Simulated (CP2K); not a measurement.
# IBr (iodine monobromide), step by step

Aim: energy and forces (B3LYP/TZVP-MOLOPT-PBE0-GTH), then energy and forces (B3LYP/TZVP-MOLOPT-PBE0-GTH), then energy and forces (B3LYP/TZVP-MOLOPT-PBE0-GTH), then energy and gradient (B3LYP/TZVP-MOLOPT-PBE0-GTH) of IBr (iodine monobromide). The setting varied is the vacuum round the molecule. 

The results are computed with CP2K 2026.2.

3 further runs of the same task are left out: 3 set aside as unsound or not needed.

## Step 1: The molecule

IBr has 2 atoms, charge 0, and is taken as a singlet. SMILES: `BrI`. The coordinates come from a GFN2-xTB relaxation.

Bond lengths: Br1–I2 2.458 Å.

## Step 2: Energy and gradient at B3LYP/TZVP-MOLOPT-PBE0-GTH (core potential, admm exchange PBEX, admm type ADMM2) (run 4)

Contents of gas.inp:

```
&global
    project gas
    run_type ENERGY_FORCE
    print_level MEDIUM
&end global

&force_eval
    method Quickstep
    &dft
        basis_set_file_name BASIS_MOLOPT_UZH
        basis_set_file_name BASIS_ADMM_UZH
        potential_file_name POTENTIAL_UZH
        # Quickstep
        &qs
            method GPW
            eps_default 1.0E-10
        &end qs
        # plane-wave cutoff in Ry
        &mgrid
            cutoff 400
            rel_cutoff 50
            ngrids 4
        &end mgrid
        # no periodic images
        &poisson
            periodic NONE
            poisson_solver WAVELET
        &end poisson
        &scf
            scf_guess ATOMIC
            eps_scf 1.0E-06
            max_scf 40
            &ot
                minimizer DIIS
                preconditioner FULL_ALL
            &end ot
            &outer_scf
                eps_scf 1.0E-06
                max_scf 8
            &end outer_scf
        &end scf
        # exchange and correlation
        &xc
            &xc_functional
                &hyb_gga_xc_b3lyp
                &end hyb_gga_xc_b3lyp
            &end xc_functional
            # exact exchange
            &hf
                fraction 0.2
                &screening
                    eps_schwarz 1.0E-09
                &end screening
                &memory
                    max_memory 1750
                &end memory
            &end hf
        &end xc
        &auxiliary_density_matrix_method
            admm_type ADMM2
            exch_correction_func PBEX
        &end auxiliary_density_matrix_method
        # extra output
        &print
            &moments
                periodic F
                reference COM
                max_moment 1
            &end moments
            &mo_cubes
                nlumo 5
                nhomo -1
                write_cube F
            &end mo_cubes
            &hirshfeld OFF
            &end hirshfeld
        &end print
    &end dft
    # structure
    &subsys
        # vacuum box
        &cell
            abc 8.5 8.5 8.5
            periodic NONE
        &end cell
        &coord
            Br     0.000000     0.000000     0.000000
            I      0.000000     0.000000     2.457970
        &end coord
        &topology
            &center_coordinates
            &end center_coordinates
        &end topology
        &kind Br
            basis_set ORB TZVP-MOLOPT-PBE0-GTH-q7
            basis_set AUX_FIT admm-dzp-q7
            potential GTH-PBE0-q7
        &end kind
        &kind I
            basis_set ORB TZVP-MOLOPT-PBE0-GTH-q7
            basis_set AUX_FIT admm-dzp-q7
            potential GTH-PBE0-q7
        &end kind
    &end subsys
    &print
        &forces ON
        &end forces
    &end print
&end force_eval
```

Launch:

```
$ OMP_NUM_THREADS=2 cp2k.psmp -i gas.inp > gas.out 2>&1
```

The log of the run:

```text
CP2K| version string:                                       CP2K version 2026.2
[...]
 GLOBAL| Method name                                                        CP2K
[...]
 GLOBAL| Run type                                                   ENERGY_FORCE
[...]
 DFT| Spin restricted Kohn-Sham (RKS) calculation                            RKS
 DFT| Multiplicity                                                             1
[...]
 DFT| Charge                                                                   0
[...]
 FUNCTIONAL| HYB_GGA_XC_B3LYP:
[...]
 QS| Method:                                                                 GPW
[...]
 QS| Density cutoff [a.u.]:                                                200.0
[...]
 QS| Relative density cutoff [a.u.]:                                        25.0
[...]
                             - Atoms:                                          2
[...]
                             - Spherical basis functions:                     34
[...]
 Number of electrons:                                                         14
[...]
     1 OT DIIS     0.15E+00    2.2     0.25042143       -24.4418833505 -2.44E+01
[...]
  *** SCF run converged in    17 steps ***
[...]
  Overlap energy of the core charge distribution:               0.00000000380063
  Self energy of the core charge distribution:                -53.10728783766742
  Core Hamiltonian energy:                                     11.22642767831153
  Hartree energy:                                              21.74999732930541
  Exchange-correlation energy:                                 -3.96910898174797
  Hartree-Fock Exchange energy:                                -0.87008153196057
  Total energy:                                               -24.97005333995839
[...]
 ENERGY| Total FORCE_EVAL ( QS ) energy [hartree]            -24.970053339959446
[...]
```

Run time: 29 s. Hardware: 2 threads of Intel Xeon Platinum 8488C (Sapphire Rapids), shared host; peak memory 0.87 GiB.

## Step 3: Energy and gradient at B3LYP/TZVP-MOLOPT-PBE0-GTH (core potential, admm exchange PBEX, admm type ADMM2) (run 5)

Contents of mol.inp:

```
&GLOBAL
  PROJECT mol
  RUN_TYPE ENERGY_FORCE
  PRINT_LEVEL MEDIUM
&END

&FORCE_EVAL
  METHOD QUICKSTEP
  &DFT
    BASIS_SET_FILE_NAME BASIS_MOLOPT_UZH
    BASIS_SET_FILE_NAME BASIS_ADMM_UZH
    POTENTIAL_FILE_NAME POTENTIAL_UZH
    ! Quickstep
    &QS
      METHOD GPW
      EPS_DEFAULT 1.0E-10
    &END
    &MGRID
      CUTOFF 400
      REL_CUTOFF 50
      NGRIDS 4
    &END
    ! isolated system
    &POISSON
      PERIODIC NONE
      POISSON_SOLVER WAVELET
    &END
    &SCF
      SCF_GUESS ATOMIC
      EPS_SCF 1.0E-06
      MAX_SCF 40
      &OT
        MINIMIZER DIIS
        PRECONDITIONER FULL_ALL
      &END
      &OUTER_SCF
        EPS_SCF 1.0E-06
        MAX_SCF 8
      &END
    &END
    &XC
      &XC_FUNCTIONAL
        &HYB_GGA_XC_B3LYP
        &END
      &END
      &HF
        FRACTION 0.2
        &SCREENING
          EPS_SCHWARZ 1.0E-09
        &END
        &MEMORY
          MAX_MEMORY 1750
        &END
      &END
    &END
    &AUXILIARY_DENSITY_MATRIX_METHOD
      ADMM_TYPE ADMM2
      EXCH_CORRECTION_FUNC PBEX
    &END
    ! extra output
    &PRINT
      &MOMENTS
        PERIODIC F
        REFERENCE COM
        MAX_MOMENT 1
      &END
      &MO_CUBES
        NLUMO 5
        NHOMO -1
        WRITE_CUBE F
      &END
      &HIRSHFELD OFF
      &END
    &END
  &END
  ! structure
  &SUBSYS
    &CELL
      ABC 9.5 9.5 9.5
      PERIODIC NONE
    &END
    &COORD
      Br     0.000000     0.000000     0.000000
      I      0.000000     0.000000     2.457970
    &END
    &TOPOLOGY
      &CENTER_COORDINATES
      &END
    &END
    &KIND Br
      BASIS_SET ORB TZVP-MOLOPT-PBE0-GTH-q7
      BASIS_SET AUX_FIT admm-dzp-q7
      POTENTIAL GTH-PBE0-q7
    &END
    &KIND I
      BASIS_SET ORB TZVP-MOLOPT-PBE0-GTH-q7
      BASIS_SET AUX_FIT admm-dzp-q7
      POTENTIAL GTH-PBE0-q7
    &END
  &END
  ! extra output
  &PRINT
    &FORCES ON
    &END
  &END
&END
```

Launch:

```
$ OMP_NUM_THREADS=2 cp2k.psmp mol.inp > mol.out
```

The log of the run:

```text
CP2K| version string:                                       CP2K version 2026.2
[...]
 GLOBAL| Method name                                                        CP2K
[...]
 GLOBAL| Run type                                                   ENERGY_FORCE
[...]
 DFT| Spin restricted Kohn-Sham (RKS) calculation                            RKS
 DFT| Multiplicity                                                             1
[...]
 DFT| Charge                                                                   0
[...]
 FUNCTIONAL| HYB_GGA_XC_B3LYP:
[...]
 QS| Method:                                                                 GPW
[...]
 QS| Density cutoff [a.u.]:                                                200.0
[...]
 QS| Relative density cutoff [a.u.]:                                        25.0
[...]
                             - Atoms:                                          2
[...]
                             - Spherical basis functions:                     34
[...]
 Number of electrons:                                                         14
[...]
     1 OT DIIS     0.15E+00    3.1     0.25042560       -24.4419108093 -2.44E+01
[...]
  *** SCF run converged in    17 steps ***
[...]
  Overlap energy of the core charge distribution:               0.00000000380063
  Self energy of the core charge distribution:                -53.10728783766742
  Core Hamiltonian energy:                                     11.22632610103819
  Hartree energy:                                              21.75006289818125
  Exchange-correlation energy:                                 -3.96910825206611
  Hartree-Fock Exchange energy:                                -0.87007450843594
  Total energy:                                               -24.97008159514939
[...]
 ENERGY| Total FORCE_EVAL ( QS ) energy [hartree]            -24.970081595150543
[...]
```

Run time: 42 s. Hardware: 2 threads of Intel Xeon Platinum 8488C (Sapphire Rapids), shared host; peak memory 1.1 GiB.

Run 6 isn't shown in full; the table further down has it.

## Step 4: Energy and gradient at B3LYP/TZVP-MOLOPT-PBE0-GTH (core potential, admm exchange PBEX, admm type ADMM2) (run 7)

Contents of job.inp:

```
&FORCE_EVAL
 METHOD Quickstep
 &DFT
  BASIS_SET_FILE_NAME BASIS_MOLOPT_UZH
  BASIS_SET_FILE_NAME BASIS_ADMM_UZH
  POTENTIAL_FILE_NAME POTENTIAL_UZH
  CHARGE 0
  MULTIPLICITY 1
  &QS
   METHOD GPW
   EPS_DEFAULT 1.0E-10
  &END QS
  &MGRID
   CUTOFF 400
   REL_CUTOFF 50
   NGRIDS 4
  &END MGRID
  &POISSON
   PERIODIC NONE
   POISSON_SOLVER WAVELET
  &END POISSON
  ! self-consistent field
  &SCF
   SCF_GUESS ATOMIC
   EPS_SCF 1.0E-06
   MAX_SCF 40
   &OT ON
    MINIMIZER DIIS
    PRECONDITIONER FULL_ALL
   &END OT
   &OUTER_SCF
    EPS_SCF 1.0E-06
    MAX_SCF 8
   &END OUTER_SCF
  &END SCF
  ! functional
  &XC
   &XC_FUNCTIONAL
    &HYB_GGA_XC_B3LYP
    &END HYB_GGA_XC_B3LYP
   &END XC_FUNCTIONAL
   ! exact exchange
   &HF
    FRACTION 0.2
    &SCREENING
     EPS_SCHWARZ 1.0E-09
     SCREEN_ON_INITIAL_P F
    &END SCREENING
    &INTERACTION_POTENTIAL
     POTENTIAL_TYPE COULOMB
    &END INTERACTION_POTENTIAL
    &MEMORY
     MAX_MEMORY 1750
    &END MEMORY
   &END HF
  &END XC
  &AUXILIARY_DENSITY_MATRIX_METHOD
   ADMM_TYPE ADMM2
   EXCH_CORRECTION_FUNC PBEX
  &END AUXILIARY_DENSITY_MATRIX_METHOD
  ! extra output
  &PRINT
   &MOMENTS
    PERIODIC F
    REFERENCE COM
    MAX_MOMENT 1
   &END MOMENTS
   &MO_CUBES
    NLUMO 5
    NHOMO -1
    WRITE_CUBE F
   &END MO_CUBES
   &HIRSHFELD OFF
   &END HIRSHFELD
  &END PRINT
 &END DFT
 &SUBSYS
  &CELL
   ABC [angstrom] 14.5 14.5 14.5
   PERIODIC NONE
  &END CELL
  &COORD
   Br     0.000000     0.000000     0.000000
   I      0.000000     0.000000     2.457970
  &END COORD
  &TOPOLOGY
   &CENTER_COORDINATES
   &END CENTER_COORDINATES
  &END TOPOLOGY
  &KIND Br
   BASIS_SET ORB TZVP-MOLOPT-PBE0-GTH-q7
   BASIS_SET AUX_FIT admm-dzp-q7
   POTENTIAL GTH-PBE0-q7
  &END KIND
  &KIND I
   BASIS_SET ORB TZVP-MOLOPT-PBE0-GTH-q7
   BASIS_SET AUX_FIT admm-dzp-q7
   POTENTIAL GTH-PBE0-q7
  &END KIND
 &END SUBSYS
 ! extra output
 &PRINT
  &FORCES ON
  &END FORCES
 &END PRINT
&END FORCE_EVAL
&GLOBAL
 PROJECT job
 RUN_TYPE ENERGY_FORCE
 PRINT_LEVEL MEDIUM
&END GLOBAL
```

Launch:

```
$ OMP_NUM_THREADS=2 cp2k.psmp -i job.inp > job.out 2>&1
```

The log of the run:

```text
CP2K| version string:                                       CP2K version 2026.2
[...]
 GLOBAL| Method name                                                        CP2K
[...]
 GLOBAL| Run type                                                   ENERGY_FORCE
[...]
 DFT| Spin restricted Kohn-Sham (RKS) calculation                            RKS
 DFT| Multiplicity                                                             1
[...]
 DFT| Charge                                                                   0
[...]
 FUNCTIONAL| HYB_GGA_XC_B3LYP:
[...]
 QS| Method:                                                                 GPW
[...]
 QS| Density cutoff [a.u.]:                                                200.0
[...]
 QS| Relative density cutoff [a.u.]:                                        25.0
[...]
                             - Atoms:                                          2
[...]
                             - Spherical basis functions:                     34
[...]
 Number of electrons:                                                         14
[...]
     1 OT DIIS     0.15E+00   10.2     0.25042680       -24.4419178658 -2.44E+01
[...]
  *** SCF run converged in    17 steps ***
[...]
  Overlap energy of the core charge distribution:               0.00000000380063
  Self energy of the core charge distribution:                -53.10728783766742
  Core Hamiltonian energy:                                     11.22628212996209
  Hartree energy:                                              21.75010238693564
  Exchange-correlation energy:                                 -3.96911016063159
  Hartree-Fock Exchange energy:                                -0.87007350722941
  Total energy:                                               -24.97008698483005
[...]
 ENERGY| Total FORCE_EVAL ( QS ) energy [hartree]            -24.970086984831131
[...]
```

It took 2.6 min on 2 threads of Intel Xeon Platinum 8488C (Sapphire Rapids), shared host; peak memory 2.6 GiB.

## Step 5: Overview of the runs

| run | vacuum round the molecule | cell | energy (Eh) | dipole moment (D) | HOMO energy (eV) | LUMO energy (eV) | wall time |
| --- | --- | --- | --- | --- | --- | --- | --- |
| 4 | 3 | (8.5, 8.5, 8.5) | -24.970053 | 0.64 | -7.42 | -3.92 | 29 s |
| 5 | 3.5 | (9.5, 9.5, 9.5) | -24.970082 | 0.64 | -7.42 | -3.92 | 42 s |
| 6 | 4.5 | (11.5, 11.5, 11.5) | -24.970087 | 0.64 | -7.42 | -3.92 | 89 s |
| 7 | 6 | (14.5, 14.5, 14.5) | -24.970087 | 0.64 | -7.42 | -3.92 | 2.6 min |

Convergence of the total energy of singlet IBr with the vacuum round the molecule, against the last point:

| vacuum round the molecule | from the last (mEh) | wall time |
| --- | --- | --- |
| 3 Å | +0.034 | 29 s |
| 3.5 Å | +0.005 | 42 s |
| 4.5 Å | +0.000 | 89 s |
| 6 Å | +0.000 | 2.6 min |

Convergence of the LUMO energy of singlet IBr with the vacuum round the molecule, against the last point:

| vacuum round the molecule | from the last (eV) | wall time |
| --- | --- | --- |
| 3 Å | +0.0022 | 29 s |
| 3.5 Å | +0.0004 | 42 s |
| 4.5 Å | -0.0000 | 89 s |
| 6 Å | +0.0000 | 2.6 min |

## Step 6: Results

| quantity | value |
| --- | --- |
| run 7, B3LYP/TZVP-MOLOPT-PBE0-GTH: total energy | -24.97009 Eh |
| run 7, B3LYP/TZVP-MOLOPT-PBE0-GTH: dipole moment | 0.64 D |
| run 7, B3LYP/TZVP-MOLOPT-PBE0-GTH: HOMO energy | -7.42 eV |
| run 7, B3LYP/TZVP-MOLOPT-PBE0-GTH: LUMO energy | -3.92 eV |
| run 7, B3LYP/TZVP-MOLOPT-PBE0-GTH: HOMO–LUMO gap | 3.50 eV |
| run 7, B3LYP/TZVP-MOLOPT-PBE0-GTH: largest force on an atom | 0.768 eV/Å |

What this shows: For the total energy of singlet IBr to stay within 0.01 mEh of the last point, 3.5 Å is the first point of the series from which all later ones do (42 s against 2.6 min). For the LUMO energy of singlet IBr to stay within 0.001 eV of the last point, 3.5 Å is the first point of the series from which all later ones do (42 s against 2.6 min). Over the runs the total energy spans 0.001 eV. All runs together took 5.2 min, the longest 2.6 min.
